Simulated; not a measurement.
# C: one candidate of a structure search

Aim: relax a trial structure of C and see where it ends.

Computed with an electronic-structure code (DFT PBE, scalar-relativistic, plane waves, PAW, unless a step's input says otherwise).

## Step 1: Starting point

The structure is orthorhombic, space group Pmmn (No. 59). The conventional cell has a = 1.738 Å, b = 1.859 Å, c = 2.507 Å, α = 90.00°, β = 90.00°, γ = 90.00°. Around C (site symmetry mm2) lie 4 C at 1.31 Å.

Structure file:

```
CELL_PARAMETERS angstrom
1.73823 0.00000 0.00000
0.00000 1.85872 0.00000
0.00000 0.00000 2.50686
ATOMIC_POSITIONS crystal
C 0.00000 0.00000 0.44216
C 0.50000 0.50000 0.55784
```

A structure generator made this guess: random cell by space group and Wyckoff sites (Pmmn, No. 59). Its size is a rough estimate.

## Step 2: The guess as it stands, on a coarse mesh

Input file input.yaml:

```yaml
crystal:
  lattice:
    - [1.738226, 0.0, 0.0]
    - [0.0, 1.85872263, 0.0]
    - [0.0, 0.0, 2.5068578]
  atoms:
    - { symbol: C, position: [0.0, 0.0, 0.44215691] }
    - { symbol: C, position: [0.5, 0.5, 0.55784309] }
basis:
  ecutwfc: 420
kpoints:
  mp_grid: { grid: [10, 10, 6] }
hamiltonian:
  xc: pbe
scf:
  occupations: { method: gaussian, width: 0.1 }
  lower_state_search: "off"
output:
  forces: true
  stress: true
  eigenvalues: true
```

On the command line:

```bash
$ dft run input.yaml --threads 1 --pin off --max-ram 2560MiB --backend cpu --events-out ev --progress --plain --runs-dir out
```

The program printed, cut to the lines that bear on the results:

```text
Warning: RAYON_NUM_THREADS=1 ignored (pool sized by the plan → 1); use --threads N
[...]
Pseudopotentials: kind: paw
Pseudopotential: C, paw, valence charge 4, recommended cutoff 420 eV (normal), C.paw
Functional definition: PBE
[...]
Crystal: 2 atoms, lattice volume = 8.099 Å³
Basis set: ecut = 420 eV, 151 PW (Γ), exchange–correlation on 24×30×36 points (8 copies of the dense FFT grid, shifted against one another)
Bands: 8, of which v1, the nominal top of the filled ones, is band 4 counted from 1 (3 counted from 0)
Symmetry: 8 space group operations
Space group: Pmmn (ITA 59), of the structure as read, at distance tolerance 2.0e-5 Å
k-points: 144 of 600
[...]
SCF converged after 6 iterations
Free energy (F): -487.357964 eV
[...]
E sigma→0 (E₀):  -487.356231 eV
Entropy (-TS):   -0.003467 eV (-1.733 meV/atom)
Fermi energy:    20.826912 eV
[...]
--- Forces (eV/Å), atoms counted from 1 ---
  atom   1  C      0.00000000     0.00000000    -3.05633914
  atom   2  C      0.00000000     0.00000000     3.05633914
[...]
--- Stress (GPa, compression-positive) ---
      777.645354       0.000000       0.000000
        0.000000     799.378977       0.000000
        0.000000       0.000000      71.432185
  P = ⅓ Tr σ = 549.4855 GPa (5494.855 kbar)
--- Band table (eV; the first three rows and the last of 144) ---
  k-point 0: bands = ["-8.9991", "9.6073", "14.5271", "19.0336", "20.0657", "35.2601", "41.9131", "43.7291"]
[...]
```

Wall time 0.87 s (1 thread of Intel Xeon at 2.70GHz, shared host); peak memory 0.27 GiB.

From the probe: pressure 549.5 GPa, largest force 3.06 eV/Å, gap on this mesh none (metal). A cheap, loose relaxation comes first.

## Step 3: Spin check on a coarse mesh

input.yaml: that of step 2 with these lines changed.

```diff
@@ -6,4 +6,4 @@
   atoms:
-    - { symbol: C, position: [0.0, 0.0, 0.44215691] }
-    - { symbol: C, position: [0.5, 0.5, 0.55784309] }
+    - { symbol: C, position: [0.0, 0.0, 0.44215691], spin: 1.0 }
+    - { symbol: C, position: [0.5, 0.5, 0.55784309], spin: 1.0 }
 basis:
@@ -21 +21,4 @@
   eigenvalues: true
+  populations: true
+magnetization:
+  spin_polarized: true
```

On the command line:

```bash
$ dft run input.yaml --threads 1 --pin off --max-ram 2560MiB --backend cpu --events-out ev --progress --plain --runs-dir out
```

The program printed, cut to the lines that bear on the results:

```text
[...]
SCF converged after 15 iterations
Magnetization: 0.0000 μB (4.0000 up, 4.0000 down)
Absolute magnetization: 0.0000 μB (∫|ρ↑−ρ↓|, with the PAW one-centre terms)
Spin contamination: 0.0000 ħ² per cell (⟨S²⟩ above its minimum at these occupations)
Per-site moments (μB) at R_I (Å): [(1.2661951119791621e-7, 0.5383362010363841), (1.2661951123211737e-7, 0.5383362010363841)]
Free energy (F): -487.357964 eV
[...]
        0.000000     799.378675       0.000000
        0.000000       0.000000      71.432611
  P = ⅓ Tr σ = 549.4855 GPa (5494.855 kbar)
--- Band table (eV; the first three rows and the last of 288) ---
  k-point 0 ↑: bands = ["-8.9992", "9.6073", "14.5271", "19.0336", "20.0657", "35.2601", "41.9131", "43.7291", "46.2672"]
[...]
--- Löwdin populations: 2 sites ---
  site symbol       q [e]    m [muB]
     0      C      3.9481     0.0000
     1      C      3.9481     0.0000
  spilling = 0.012965 (of n_electrons = 8.000000)
```

Wall time 3.6 s (1 thread of Intel Xeon at 2.70GHz, shared host); peak memory 0.28 GiB.

Site by site:

```csv
atom,Löwdin electrons
C1,3.95
C2,3.95
```

The same cell is solved with trial moments on C. The largest site moment that stays is 0.00 μB and the cell's total 0.00 μB. The workflow keeps spin only above 0.25 μB on a site, so the next run goes without spin.

(Part 1 of 3 ends here.)
